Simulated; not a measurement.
# KMo: what a guessed cell relaxes into

Where does this trial cell of KMo go when cell and atoms are let free?

Program: an electronic-structure code. Level of theory: DFT PBE, scalar-relativistic, plane waves, PAW. These are calculated values, not measurements.

## 1. The starting structure

The structure is trigonal, space group R-3m (No. 166). The conventional cell has a = 4.010 Å, b = 4.010 Å, c = 18.099 Å, α = 90.00°, β = 90.00°, γ = 120.00°. K (site symmetry -3m) has 6 Mo at 3.80 Å and 6 K at 4.01 Å as nearest neighbours. Mo (site symmetry -3m) is surrounded by 6 K at 3.80 Å and 6 Mo at 4.01 Å.

Structure file:

```
K Mo
1.0
     2.00489    1.15752    6.03291
    -2.00489    1.15752    6.03291
     0.00000   -2.31505    6.03291
K Mo
1 1
Cartesian
  0.0000 0.0000 9.0494
  0.0000 0.0000 0.0000
```

A structure generator made this guess: close-packed layers stacked AB|C (R-3m, No. 166). Its size is a rough estimate.

## 2. The guess as it stands, on a coarse mesh

Contents of input.yaml:

```yaml
crystal:
  lattice:
    - [2.00489101, 1.15752436, 6.03291379]
    - [-2.00489101, 1.15752436, 6.03291379]
    - [0.0, -2.31504872, 6.03291379]
  atoms:
    - { symbol: K, position: [0.5, 0.5, 0.5] }
    - { symbol: Mo, position: [0.0, 0.0, 0.0] }
basis:
  ecutwfc: 420
kpoints:
  mp_grid: { grid: [6, 6, 6] }
hamiltonian:
  xc: pbe
scf:
  occupations: { method: gaussian, width: 0.1 }
  lower_state_search: "off"
output:
  forces: true
  stress: true
  eigenvalues: true
```

Started as:

```sh
> dft run input.yaml --threads 1 --pin off --max-ram 2048MiB --backend cpu --events-out ev --progress --plain --runs-dir out
```

What it wrote (excerpt; [...] marks lines left out):

```text
[...]
SCF converged after 7 iterations
Free energy (F): -6487.798867 eV
[...]
E sigma→0 (E₀):  -6487.778561 eV
Entropy (-TS):   -0.040613 eV (-20.307 meV/atom)
Fermi energy:    4.486863 eV
[...]
--- Forces (eV/Å), atoms counted from 1 ---
  atom   1  K     -0.00000000     0.00000000    -0.00000000
  atom   2  Mo    -0.00000000    -0.00000000     0.00000000
[...]
--- Stress (GPa, compression-positive) ---
       -9.801810       0.000000       0.000000
        0.000000      -9.801810       0.000000
        0.000000       0.000000      -1.208030
  P = ⅓ Tr σ = -6.9372 GPa (-69.372 kbar)
--- Band table (eV; the first three rows and the last of 32) ---
  k-point 0: bands = ["-56.3758", "-30.4485", "-30.4485", "-30.3415", "-26.1531", "-9.5968", "-9.5784", "-9.5784", "1.5761", "3.7851", "4.4283", "4.4283", "4.9110", "4.9110", "6.3616", "7.4509"]
[...]
```

It took 2.5 s on 1 thread of Arm Neoverse V1, shared host; peak memory 0.34 GiB.

From the probe: pressure -6.9 GPa, largest force 0.00 eV/Å, gap on this mesh none (metal). A guess like this is first relaxed loosely on the coarse mesh.

## 3. Rough relaxation on the coarse mesh

Edit input.yaml of step 2 so:

```diff
@@ -21 +21,6 @@
   eigenvalues: true
+relax:
+  adjacent_minimum: "off"
+  f_tol: 0.04
+  max_steps: 70
+  cell: { stress_tol: 0.4 }
```

Started as:

```sh
> dft run input.yaml --threads 1 --pin off --max-ram 2048MiB --backend cpu --events-out ev --progress --plain --runs-dir out
```

What it wrote:

```text
Warning: RAYON_NUM_THREADS=1 ignored (pool sized by the plan → 1); use --threads N
basis.fft_grid_basis auto: the FFT boxes are laid along the combinations [[1, 0, -1], [0, 1, -1], [0, 0, 1]] of the cell's own vectors, 4.010, 4.010 and 6.462 Å long. The dense box has 27×27×45 points. Along the cell's own vectors, as sized, it would have 45×45×45, 2.78 times as many. Of the 12 symmetry operations that the crystal satisfies within crystal.symmetry.tolerance (time reversal apart; of a slab, those that keep its plane) the dense box along the cell's own vectors carries 12, and the one as laid loses 8 of those. basis.fft_grid_basis: typed keeps the cell's own vectors: state it where this run's energies or levels are differenced outside the engine with another run's, or held beside a run that keeps those vectors.
Engine: dft, aarch64-unknown-linux-gnu
Pseudopotentials: kind: paw
Pseudopotential: K, paw, valence charge 9, recommended cutoff 420 eV (normal), K.paw
Pseudopotential: Mo, paw, valence charge 14, recommended cutoff 420 eV (normal), Mo.paw
Functional definition: PBE
  parameter kappa = 0.804
  parameter beta = 0.06672455060314922
  exchange = pbe_x(kappa = kappa, mu = beta*pi^2/3)
  correlation = pbe_c(beta = beta)
Crystal: 2 atoms, lattice volume = 84.004 Å³
Basis set: ecut = 420 eV, 1659 PW (Γ), FFT grids on a1−a3, a2−a3, a3, exchange–correlation on 54×54×90 points (8 copies of the dense FFT grid, shifted against one another)
Bands: 16, of which v1, the nominal top of the filled ones, is band 12 counted from 1 (11 counted from 0)
Symmetry: 12 space group operations
Space group: R-3m (ITA 166), of the structure as read, at distance tolerance 4.4e-5 Å
k-points: 32 of 216
Non-local potential: K, projectors of the file, l = 0: 3, l = 1: 2, l = 2: 2
Non-local potential: Mo, projectors of the file, l = 0: 3, l = 1: 2, l = 2: 2, l = 3: 1
PAW form: soft (Blöchl's): semilocal exchange-correlation on the pseudo side does not see the compensation charge
PAW one-centre angular grid: K, 110 points (default); XC on 64 Gauss nodes
PAW one-centre angular grid: Mo, 590 points (default); XC on 64 Gauss nodes
Initial density: superposition of atomic densities (neutral atoms: chi_scale 0, normalization atom), corrected by the library's trained network
Initial wavefunctions: pseudopotential atomic-orbital guess
Functional: x = pbe(κ = 0.804, μ = 0.2195149727645171), c = pbe(β = 0.06672455060314922)
SCF iter   1: F=—  HF=-6487.803018 eV  |F-HF|=—  |Δ(HF+E_count)|=         —  Δρ=5.97e-3  dr2=3.97e-2  ethr=1.77e-3  ⟨swp⟩=5.5  Hψ=2619  notcnv=0
preconditioner: auto → Kerker (q_TF=auto, 2.199 Å⁻¹)  [metal: Δε(μ)=0.048 eV  Ē_g=8.386 eV  σ=0.100 eV  W_gap=0.26  n_scr=16 (ndim 8)  ℏωp=14.6 eV  f_vac=0.000  D(μ)=8.21/eV (n_scr^D=104)]
SCF iter   2: F=—  HF=-6487.800053 eV  |F-HF|=—  |Δ(HF+E_count)|=   2.97e-3  Δρ=2.51e-3  dr2=1.08e-2  ethr=1.73e-4  ⟨swp⟩=1.0  Hψ=768  notcnv=0
SCF iter   3: F=—  HF=-6487.799348 eV  |F-HF|=—  |Δ(HF+E_count)|=   7.05e-4  Δρ=1.43e-3  dr2=3.52e-3  ethr=4.68e-5  ⟨swp⟩=1.0  Hψ=512  notcnv=0
SCF iter   4: F=—  HF=-6487.798945 eV  |F-HF|=—  |Δ(HF+E_count)|=   4.02e-4  Δρ=4.10e-4  dr2=4.53e-4  ethr=1.53e-5  ⟨swp⟩=1.7  Hψ=541  notcnv=0
SCF iter   5: F=—  HF=-6487.798867 eV  |F-HF|=—  |Δ(HF+E_count)|=   7.80e-5  Δρ=1.66e-4  dr2=3.29e-5  ethr=1.97e-6  ⟨swp⟩=2.0  Hψ=600  notcnv=0
SCF iter   6: F=—  HF=-6487.798867 eV  |F-HF|=—  |Δ(HF+E_count)|=   3.33e-7  Δρ=3.73e-5  dr2=1.81e-6  ethr=1.43e-7  ⟨swp⟩=2.2  Hψ=640  notcnv=0
SCF iter   7: F=-6487.798867 eV  HF=-6487.798867 eV  |F-HF|=4.47e-8  |Δ(HF+E_count)|=   3.54e-7  Δρ=8.63e-6  dr2=8.92e-8  ethr=4.35e-10  ⟨swp⟩=3.7  Hψ=2396  notcnv=0
SCF 1 converged in 7 iterations: F = -6487.798867 eV  dr2 = 8.92e-8
relax step   1: F+E_penalty+E_count = -6487.79886735 eV  Δ(F+E_penalty+E_count) = +0.000e0 eV  max|allowed force component| = 8.415e-30 eV/Å  Δτ_max = 0.0000 Å  P = -6.937 GPa  Ω = 84.004 Å³  (7 SCF iters, dr2 threshold 1.00e-7 eV, accepted)
Crystal: 2 atoms, lattice volume = 75.938 Å³
Basis set: ecut = 420 eV, 1479 PW (Γ), FFT grids on a1−a3, a2−a3, a3, exchange–correlation on 54×54×90 points (8 copies of the dense FFT grid, shifted against one another)
Initial density: handed on by an earlier stage of this run
Initial wavefunctions: those handed on with the density
iter 1 solved again at ethr=1.28e-3 eV; its pass at ethr=3.10e-3 eV (dr2=2.93e-1 eV) is discarded
SCF iter   1: F=—  HF=-6488.377754 eV  |F-HF|=—  |Δ(HF+E_count)|=         —  Δρ=1.22e-2  dr2=2.92e-1  ethr=1.28e-3  ⟨swp⟩=1.0  Hψ=3634  notcnv=0
preconditioner: auto → Kerker (q_TF=auto, 2.236 Å⁻¹)  [metal: Δε(μ)=0.009 eV  Ē_g=8.752 eV  σ=0.100 eV  W_gap=0.05  n_scr=16 (ndim 8)  ℏωp=15.4 eV  f_vac=0.000  D(μ)=6.60/eV (n_scr^D=90)]
SCF iter   2: F=—  HF=-6488.333505 eV  |F-HF|=—  |Δ(HF+E_count)|=   4.42e-2  Δρ=3.85e-3  dr2=1.24e-2  ethr=1.27e-3  ⟨swp⟩=2.0  Hψ=737  notcnv=0
SCF iter   3: F=—  HF=-6488.331885 eV  |F-HF|=—  |Δ(HF+E_count)|=   1.62e-3  Δρ=1.68e-3  dr2=4.78e-3  ethr=5.38e-5  ⟨swp⟩=1.4  Hψ=634  notcnv=0
SCF iter   4: F=—  HF=-6488.331157 eV  |F-HF|=—  |Δ(HF+E_count)|=   7.28e-4  Δρ=6.61e-4  dr2=6.96e-4  ethr=2.08e-5  ⟨swp⟩=1.6  Hψ=544  notcnv=0
SCF iter   5: F=—  HF=-6488.331021 eV  |F-HF|=—  |Δ(HF+E_count)|=   1.36e-4  Δρ=2.50e-4  dr2=7.57e-5  ethr=3.03e-6  ⟨swp⟩=2.2  Hψ=720  notcnv=0
SCF iter   6: F=—  HF=-6488.331009 eV  |F-HF|=—  |Δ(HF+E_count)|=   1.22e-5  Δρ=6.32e-5  dr2=2.75e-6  ethr=3.29e-7  ⟨swp⟩=2.2  Hψ=633  notcnv=0
SCF iter   7: F=—  HF=-6488.331010 eV  |F-HF|=—  |Δ(HF+E_count)|=   1.61e-6  Δρ=1.82e-5  dr2=2.38e-7  ethr=1.20e-8  ⟨swp⟩=2.9  Hψ=920  notcnv=0
SCF iter   8: F=-6488.331010 eV  HF=-6488.331010 eV  |F-HF|=4.30e-9  |Δ(HF+E_count)|=   7.34e-8  Δρ=4.09e-6  dr2=1.81e-8  ethr=8.70e-10  ⟨swp⟩=4.8  Hψ=2112  notcnv=0
SCF 2 converged in 8 iterations: F = -6488.331010 eV  dr2 = 1.81e-8
relax step   2: F+E_penalty+E_count = -6488.33101037 eV  Δ(F+E_penalty+E_count) = -5.321e-1 eV  max|allowed force component| = 6.732e-29 eV/Å  Δτ_max = 0.0000 Å  P = -7.829 GPa  Ω = 75.938 Å³  energy of the carried Pulay correction = +3.644e-4 eV  (8 SCF iters, dr2 threshold 2.00e-7 eV, accepted)
Crystal: 2 atoms, lattice volume = 68.186 Å³
Basis set: ecut = 420 eV, 1311 PW (Γ), FFT grids on a1−a3, a2−a3, a3, exchange–correlation on 54×54×90 points (8 copies of the dense FFT grid, shifted against one another)
iter 1 solved again at ethr=1.33e-3 eV; its pass at ethr=3.10e-3 eV (dr2=3.06e-1 eV) is discarded
SCF iter   1: F=—  HF=-6488.953713 eV  |F-HF|=—  |Δ(HF+E_count)|=         —  Δρ=1.31e-2  dr2=3.05e-1  ethr=1.33e-3  ⟨swp⟩=1.0  Hψ=3666  notcnv=0
preconditioner: auto → Kerker (q_TF=auto, 2.276 Å⁻¹)  [metal: Δε(μ)=0.020 eV  Ē_g=8.989 eV  σ=0.100 eV  W_gap=0.11  n_scr=16 (ndim 8)  ℏωp=16.2 eV  f_vac=0.000  D(μ)=6.15/eV (n_scr^D=72)]
SCF iter   2: F=—  HF=-6488.906240 eV  |F-HF|=—  |Δ(HF+E_count)|=   4.75e-2  Δρ=3.72e-3  dr2=1.39e-2  ethr=1.33e-3  ⟨swp⟩=2.0  Hψ=725  notcnv=0
SCF iter   3: F=—  HF=-6488.904568 eV  |F-HF|=—  |Δ(HF+E_count)|=   1.67e-3  Δρ=1.75e-3  dr2=4.69e-3  ethr=6.05e-5  ⟨swp⟩=1.0  Hψ=536  notcnv=0
SCF iter   4: F=—  HF=-6488.903828 eV  |F-HF|=—  |Δ(HF+E_count)|=   7.40e-4  Δρ=5.80e-4  dr2=5.03e-4  ethr=2.04e-5  ⟨swp⟩=1.7  Hψ=542  notcnv=0
SCF iter   5: F=—  HF=-6488.903726 eV  |F-HF|=—  |Δ(HF+E_count)|=   1.02e-4  Δρ=2.40e-4  dr2=7.11e-5  ethr=2.19e-6  ⟨swp⟩=2.1  Hψ=662  notcnv=0
SCF iter   6: F=—  HF=-6488.903714 eV  |F-HF|=—  |Δ(HF+E_count)|=   1.18e-5  Δρ=6.91e-5  dr2=3.15e-6  ethr=3.09e-7  ⟨swp⟩=2.0  Hψ=620  notcnv=0
SCF iter   7: F=—  HF=-6488.903715 eV  |F-HF|=—  |Δ(HF+E_count)|=   1.23e-6  Δρ=1.84e-5  dr2=2.10e-7  ethr=1.37e-8  ⟨swp⟩=2.7  Hψ=830  notcnv=0
SCF iter   8: F=-6488.903715 eV  HF=-6488.903715 eV  |F-HF|=5.33e-9  |Δ(HF+E_count)|=   6.13e-8  Δρ=4.81e-6  dr2=2.99e-8  ethr=8.70e-10  ⟨swp⟩=5.0  Hψ=2205  notcnv=0
SCF 3 converged in 8 iterations: F = -6488.903715 eV  dr2 = 2.99e-8
relax step   3: F+E_penalty+E_count = -6488.90371518 eV  Δ(F+E_penalty+E_count) = -5.727e-1 eV  max|allowed force component| = 5.049e-29 eV/Å  Δτ_max = 0.0000 Å  P = -8.493 GPa  Ω = 68.186 Å³  energy of the carried Pulay correction = +7.529e-4 eV  (8 SCF iters, dr2 threshold 2.00e-7 eV, accepted)
[... 13 lines left out ...]
relax step   4: F+E_penalty+E_count = -6489.49654707 eV  Δ(F+E_penalty+E_count) = -5.928e-1 eV  max|allowed force component| = 1.262e-29 eV/Å  Δτ_max = 0.0000 Å  P = -8.638 GPa  Ω = 60.992 Å³  energy of the carried Pulay correction = +1.151e-3 eV  (8 SCF iters, dr2 threshold 2.00e-7 eV, accepted)
[... 14 lines left out ...]
relax step   5: F+E_penalty+E_count = -6490.07880790 eV  Δ(F+E_penalty+E_count) = -5.823e-1 eV  max|allowed force component| = 6.311e-30 eV/Å  Δτ_max = 0.0000 Å  P = -7.904 GPa  Ω = 54.646 Å³  energy of the carried Pulay correction = +1.535e-3 eV  (8 SCF iters, dr2 threshold 2.00e-7 eV, accepted)
[... 12 lines left out ...]
relax step   6: F+E_penalty+E_count = -6490.54930425 eV  Δ(F+E_penalty+E_count) = -4.705e-1 eV  max|allowed force component| = 1.010e-28 eV/Å  Δτ_max = 0.0000 Å  P = -5.156 GPa  Ω = 48.715 Å³  energy of the carried Pulay correction = +1.926e-3 eV  (7 SCF iters, dr2 threshold 2.00e-7 eV, accepted)
[... 11 lines left out ...]
relax step   7: F+E_penalty+E_count = -6490.72758164 eV  Δ(F+E_penalty+E_count) = -1.783e-1 eV  max|allowed force component| = 1.473e-29 eV/Å  Δτ_max = 0.0000 Å  P = +1.615 GPa  Ω = 43.271 Å³  energy of the carried Pulay correction = +2.316e-3 eV  (6 SCF iters, dr2 threshold 2.00e-7 eV, accepted)
[... 11 lines left out ...]
relax step   8: F+E_penalty+E_count = -6490.72816555 eV  Δ(F+E_penalty+E_count) = -5.839e-4 eV  max|allowed force component| = 1.388e-28 eV/Å  Δτ_max = 0.0000 Å  P = -1.130 GPa  Ω = 45.223 Å³  energy of the carried Pulay correction = +2.164e-3 eV  (6 SCF iters, dr2 threshold 2.00e-7 eV, accepted)
[... 11 lines left out ...]
relax step   9: F+E_penalty+E_count = -6490.73249928 eV  Δ(F+E_penalty+E_count) = -4.334e-3 eV  max|allowed force component| = 5.049e-29 eV/Å  Δτ_max = 0.0000 Å  P = -0.127 GPa  Ω = 44.389 Å³  energy of the carried Pulay correction = +2.230e-3 eV  (6 SCF iters, dr2 threshold 2.00e-7 eV, accepted)
Basis set: ecut = 420 eV, 867 PW (Γ), FFT grids on a1−a3, a2−a3, a3, exchange–correlation on 40×40×90 points (8 copies of the dense FFT grid, shifted against one another)
Initial wavefunctions: pseudopotential atomic-orbital guess (no wavefunctions were taken with the density)
iter 1 solved again at ethr=4.27e-6 eV; its pass at ethr=3.10e-3 eV (dr2=9.82e-4 eV) is discarded
SCF iter   1: F=—  HF=-6490.731582 eV  |F-HF|=—  |Δ(HF+E_count)|=         —  Δρ=2.78e-4  dr2=3.74e-6  ethr=4.27e-6  ⟨swp⟩=2.4  Hψ=3838  notcnv=0
eigensolver tolerance schedule: the retry pair's looser diagonalisation over-reported the residual by 261.94 of it (diagonalisation noise at 0.57 of the residual, at the tolerance the schedule requests for it); recorded, not acted on — ethr = c·dr2/N_el stays at c = 1.0e-1
preconditioner: auto → none  [metal: Δε(μ)=0.109 eV  Ē_g=10.459 eV  σ=0.100 eV  W_gap=0.49  n_scr=4 (ndim 8)  ℏωp=20.1 eV  f_vac=0.000  D(μ)=2.90/eV (n_scr^D=30)]
SCF iter   2: F=—  HF=-6490.731588 eV  |F-HF|=—  |Δ(HF+E_count)|=   6.23e-6  Δρ=1.36e-4  dr2=8.15e-7  ethr=1.62e-8  ⟨swp⟩=2.2  Hψ=866  notcnv=0
SCF iter   3: F=—  HF=-6490.731592 eV  |F-HF|=—  |Δ(HF+E_count)|=   4.48e-6  Δρ=1.50e-5  dr2=7.40e-8  ethr=3.54e-9  ⟨swp⟩=2.0  Hψ=872  notcnv=0
SCF iter   4: F=—  HF=-6490.731592 eV  |F-HF|=—  |Δ(HF+E_count)|=   8.01e-9  Δρ=4.89e-6  dr2=5.73e-9  ethr=3.22e-10  ⟨swp⟩=2.5  Hψ=793  notcnv=0
iter 5 did not close the SCF: its close was put off for the readings that it lacked (scf_convergence_deferred on its scf_iter line)
SCF iter   5: F=-6490.731592 eV  HF=-6490.731592 eV  |F-HF|=3.04e-10  |Δ(HF+E_count)|=   2.57e-9  Δρ=1.44e-6  dr2=2.39e-10  ethr=2.49e-11  ⟨swp⟩=1.9  Hψ=567  notcnv=0
SCF iter   6: F=-6490.731592 eV  HF=-6490.731592 eV  |F-HF|=2.73e-12  |Δ(HF+E_count)|=  3.41e-10  Δρ=1.60e-7  dr2=3.71e-12  ethr=1.04e-12  ⟨swp⟩=1.5  Hψ=1577  notcnv=0
SCF 10 converged in 6 iterations: F = -6490.731592 eV  dr2 = 3.71e-12
relax step  10: F+E_penalty+E_count = -6490.73159223 eV  Δ(F+E_penalty+E_count) = +9.070e-4 eV  max|allowed force component| = 1.683e-29 eV/Å  Δτ_max = 0.0000 Å  P = -0.133 GPa  Ω = 44.389 Å³  stress off target by 3.19e-1 GPa  SCF on the basis re-selected at this cell (its energy is not comparable with the rows above)  (6 SCF iters)
basis re-selected at this cell: Δ(F+E_penalty+E_count) = +9.070e-4 eV, ΔP = -0.006 GPa vs the last step (what re-selecting the basis moved, of the pressure what is left beyond the Pulay correction that the steps carried, after the strain that the cell walked since its last selection, with what the two solves' SCF thresholds leave and, on support functions, any second-order correction that the steps lacked; it is no measure of the basis error at this ecutwfc). The dense FFT grid was sized anew with the basis: this SCF ran on 20×20×45 points, the steps before it on 27×27×45, so part of this shift can come from that change (see relax.cell in the input reference). This SCF's stress stands 3.19e-1 GPa from its target on what of the cell is left free (relax.cell.stress_tol is 4.00e-1 GPa) and its largest allowed force component is 1.68e-29 eV/Å (relax.f_tol is 4.00e-2 eV/Å): within both
SCF converged after 6 iterations
Free energy (F): -6490.731592 eV
Harris-Foulkes:  -6490.731592 eV  (|F-HF|=2.73e-12)
Internal energy: -6490.717103 eV  (E = F + TS)
E sigma→0 (E₀):  -6490.724348 eV
Entropy (-TS):   -0.014489 eV (-7.245 meV/atom)
Fermi energy:    11.993952 eV
--- Per-component energies (eV) ---
  E_band       = -228.924008
  E_kinetic    = 693.199267
  E_local      = -1702.881521  (includes V_loc(G=0)·N_el)
  E_nonlocal   = 157.611788
  E_hartree    = 594.114753
  E_xc         = -316.943053
  E_vxc        = -391.649998  (∫ρ·V_xc dr)
  E_paw        = -3983.528820  (= ΣΔE_a)
  E_vpaw       = -173.433063  (= ΣTr[D̂ρ^β])
  E_aug_tail   = 0.000038  (compensation charges beyond the density's cutoff)
  E_ewald      = -1932.289554
  E_smearing   = -0.014489  (= −TS)
  E_closure    = 0.000000  (closes the sum)
  Σ components = -6490.731592   (vs F -6490.731592, Δ=0.00e0)
--- Forces (eV/Å), atoms counted from 1 ---
  atom   1  K      0.00000000     0.00000000     0.00000000
  atom   2  Mo     0.00000000    -0.00000000    -0.00000000
  max |Σ_I F_I| component: 3.37e-29 eV/Å
--- Stress (GPa, compression-positive) ---
       -0.319046       0.000000       0.000000
        0.000000      -0.319046       0.000000
        0.000000       0.000000       0.237833
  P = ⅓ Tr σ = -0.1334 GPa (-1.334 kbar)
--- Band table (eV; the first three rows and the last of 32) ---
  k-point 0: bands = ["-49.0305", "-23.0912", "-22.5716", "-22.5716", "-20.9220", "-4.0394", "-2.7727", "-2.7727", "6.8595", "9.5154", "11.5580", "11.5580", "12.3334", "13.6470", "14.0083", "14.0083"]
  k-point 1: bands = ["-48.9988", "-23.0589", "-22.7980", "-22.6239", "-20.7530", "-3.8802", "-3.5946", "-2.9426", "7.8011", "10.0717", "11.0138", "11.3045", "12.3569", "13.7893", "14.3008", "14.7192"]
  k-point 2: bands = ["-48.9347", "-23.2345", "-22.9937", "-22.7270", "-20.3908", "-5.0504", "-3.5417", "-3.2627", "8.7117", "10.1238", "10.9201", "12.1520", "13.3801", "13.5940", "14.2738", "14.3444"]
  k-point 31: bands = ["-49.0305", "-23.0929", "-22.5716", "-22.5716", "-20.9192", "-4.0638", "-2.7728", "-2.7728", "7.1936", "10.2807", "10.4031", "11.5611", "11.5611", "14.0265", "14.0265", "14.0576"]
--- Relaxed structure (9 steps of the walk, 9 accepted, 1 SCFs on fresh bases) ---
  F+E_penalty+E_count = -6490.73159223 eV   max|allowed force component| = 1.683e-29 eV/Å   (the final SCF, on the basis selected at the relaxed cell)
  cell:  # Å, volume = 44.3887 Å³
    - [1.4299062809629768, 0.8255567762299114, 6.267105589279368]
    - [-1.4299062809629768, 0.8255567762299114, 6.267105589279368]
    - [1.6871278719010436e-33, -1.6511135524598222, 6.267105589279368]
  atoms:
    - { symbol: K, position: [0.49999999999999994, 0.49999999999999994, 0.5] }
    - { symbol: Mo, position: [9.83059894659737e-35, 9.524152505313712e-35, 1.1020576133233992e-34] }
```

Wall time 28 s (1 thread of Arm Neoverse V1, shared host); peak memory 0.35 GiB.

Relaxation path:

```csv
step,energy from step 1 (eV/cell),largest force component (eV/Å),pressure (GPa),volume (Å³)
1,0.0000,0.0000,-6.94,84.00
2,-0.5321,0.0000,-7.83,75.94
3,-1.1048,0.0000,-8.49,68.19
4,-1.6977,0.0000,-8.64,60.99
5,-2.2799,0.0000,-7.90,54.65
6,-2.7504,0.0000,-5.16,48.72
7,-2.9287,0.0000,1.62,43.27
8,-2.9293,0.0000,-1.13,45.22
9,-2.9336,0.0000,-0.13,44.39
10,-2.9327,0.0000,-0.13,44.39
```

Step 1 is the start. Step 10 repeats the geometry before it on a plane-wave basis chosen anew for that cell, so its energy need not be comparable with the rows above.

Lengths and angles in the start's conventional setting:

|  | before | after | change |
| --- | --- | --- | --- |
| a (Å) | 4.010 | 2.860 | -28.7 % |
| b (Å) | 4.010 | 2.860 | -28.7 % |
| c (Å) | 18.099 | 18.801 | +3.9 % |
| volume (Å³/atom) | 42.00 | 22.19 | -47.2 % |
| shortest distance (Å) | 3.802 | 2.860 | -24.8 % |
| space group (0.01 Å) | R-3m | R-3m | same |

The run keeps the 12 symmetry operations of the start, so it could not have lowered the symmetry.

## 4. Spin check on a coarse mesh

Contents of input.yaml:

```yaml
crystal:
  lattice:
    - [1.429906281, 0.8255567762, 6.2671055893]
    - [-1.429906281, 0.8255567762, 6.2671055893]
    - [0.0, -1.6511135525, 6.2671055893]
  atoms:
    - { symbol: K, position: [0.5, 0.5, 0.5] }
    - { symbol: Mo, position: [0.0, 0.0, 0.0], spin: 1.0 }
basis:
  ecutwfc: 420
kpoints:
  mp_grid: { grid: [6, 6, 6] }
hamiltonian:
  xc: pbe
scf:
  occupations: { method: gaussian, width: 0.1 }
  lower_state_search: "off"
output:
  forces: true
  stress: true
  eigenvalues: true
  populations: true
magnetization:
  spin_polarized: true
```

Started as:

```sh
> dft run input.yaml --threads 1 --pin off --max-ram 2048MiB --backend cpu --events-out ev --progress --plain --runs-dir out
```

What it wrote (excerpt; [...] marks lines left out):

```text
[...]
SCF converged after 24 iterations
Magnetization: 0.0004 μB (11.5002 up, 11.4998 down)
Absolute magnetization: 0.0004 μB (∫|ρ↑−ρ↓|, with the PAW one-centre terms)
Spin contamination: 0.0000 ħ² per cell (⟨S²⟩ above its minimum at these occupations)
Per-site moments (μB) at R_I (Å): [(9.647502862683387e-7, 1.179672681812173), (0.00029710791068385907, 1.179672681812173)]
Free energy (F): -6490.731592 eV
[...]
E sigma→0 (E₀):  -6490.724348 eV
Entropy (-TS):   -0.014489 eV (-7.245 meV/atom)
Fermi energy:    11.993952 eV
[...]
--- Forces (eV/Å), atoms counted from 1 ---
  atom   1  K     -0.00000000     0.00000000     0.00000000
  atom   2  Mo     0.00000000     0.00000000    -0.00000000
[...]
--- Stress (GPa, compression-positive) ---
       -0.319030       0.000000       0.000000
        0.000000      -0.319030      -0.000000
        0.000000      -0.000000       0.237845
  P = ⅓ Tr σ = -0.1334 GPa (-1.334 kbar)
--- Band table (eV; the first three rows and the last of 64) ---
  k-point 0 ↑: bands = ["-49.0306", "-23.0913", "-22.5717", "-22.5717", "-20.9220", "-4.0394", "-2.7727", "-2.7727", "6.8594", "9.5152", "11.5579", "11.5579", "12.3333", "13.6470", "14.0082", "14.0082"]
[...]
--- Löwdin populations: 2 sites ---
  site symbol       q [e]    m [muB]
     0      K      8.3519    -0.0000
     1     Mo     14.3765     0.0004
  spilling = 0.011810 (of n_electrons = 23.000000)
```

It took 9.9 s on 1 thread of Arm Neoverse V1, shared host; peak memory 0.3 GiB.

By site:

| atom | Löwdin electrons |
| --- | --- |
| K1 | 8.35 |
| Mo2 | 14.38 |

The Löwdin counts miss 0.27 of the 23 electrons, which the atomic orbitals do not span, so they are no charges.

The same cell is solved with trial moments on Mo. The largest site moment that stays is 0.00 μB and the cell's total 0.00 μB. The workflow keeps spin only above 0.25 μB on a site, so the next run goes without spin.

(Continued in part 2 of 2.)
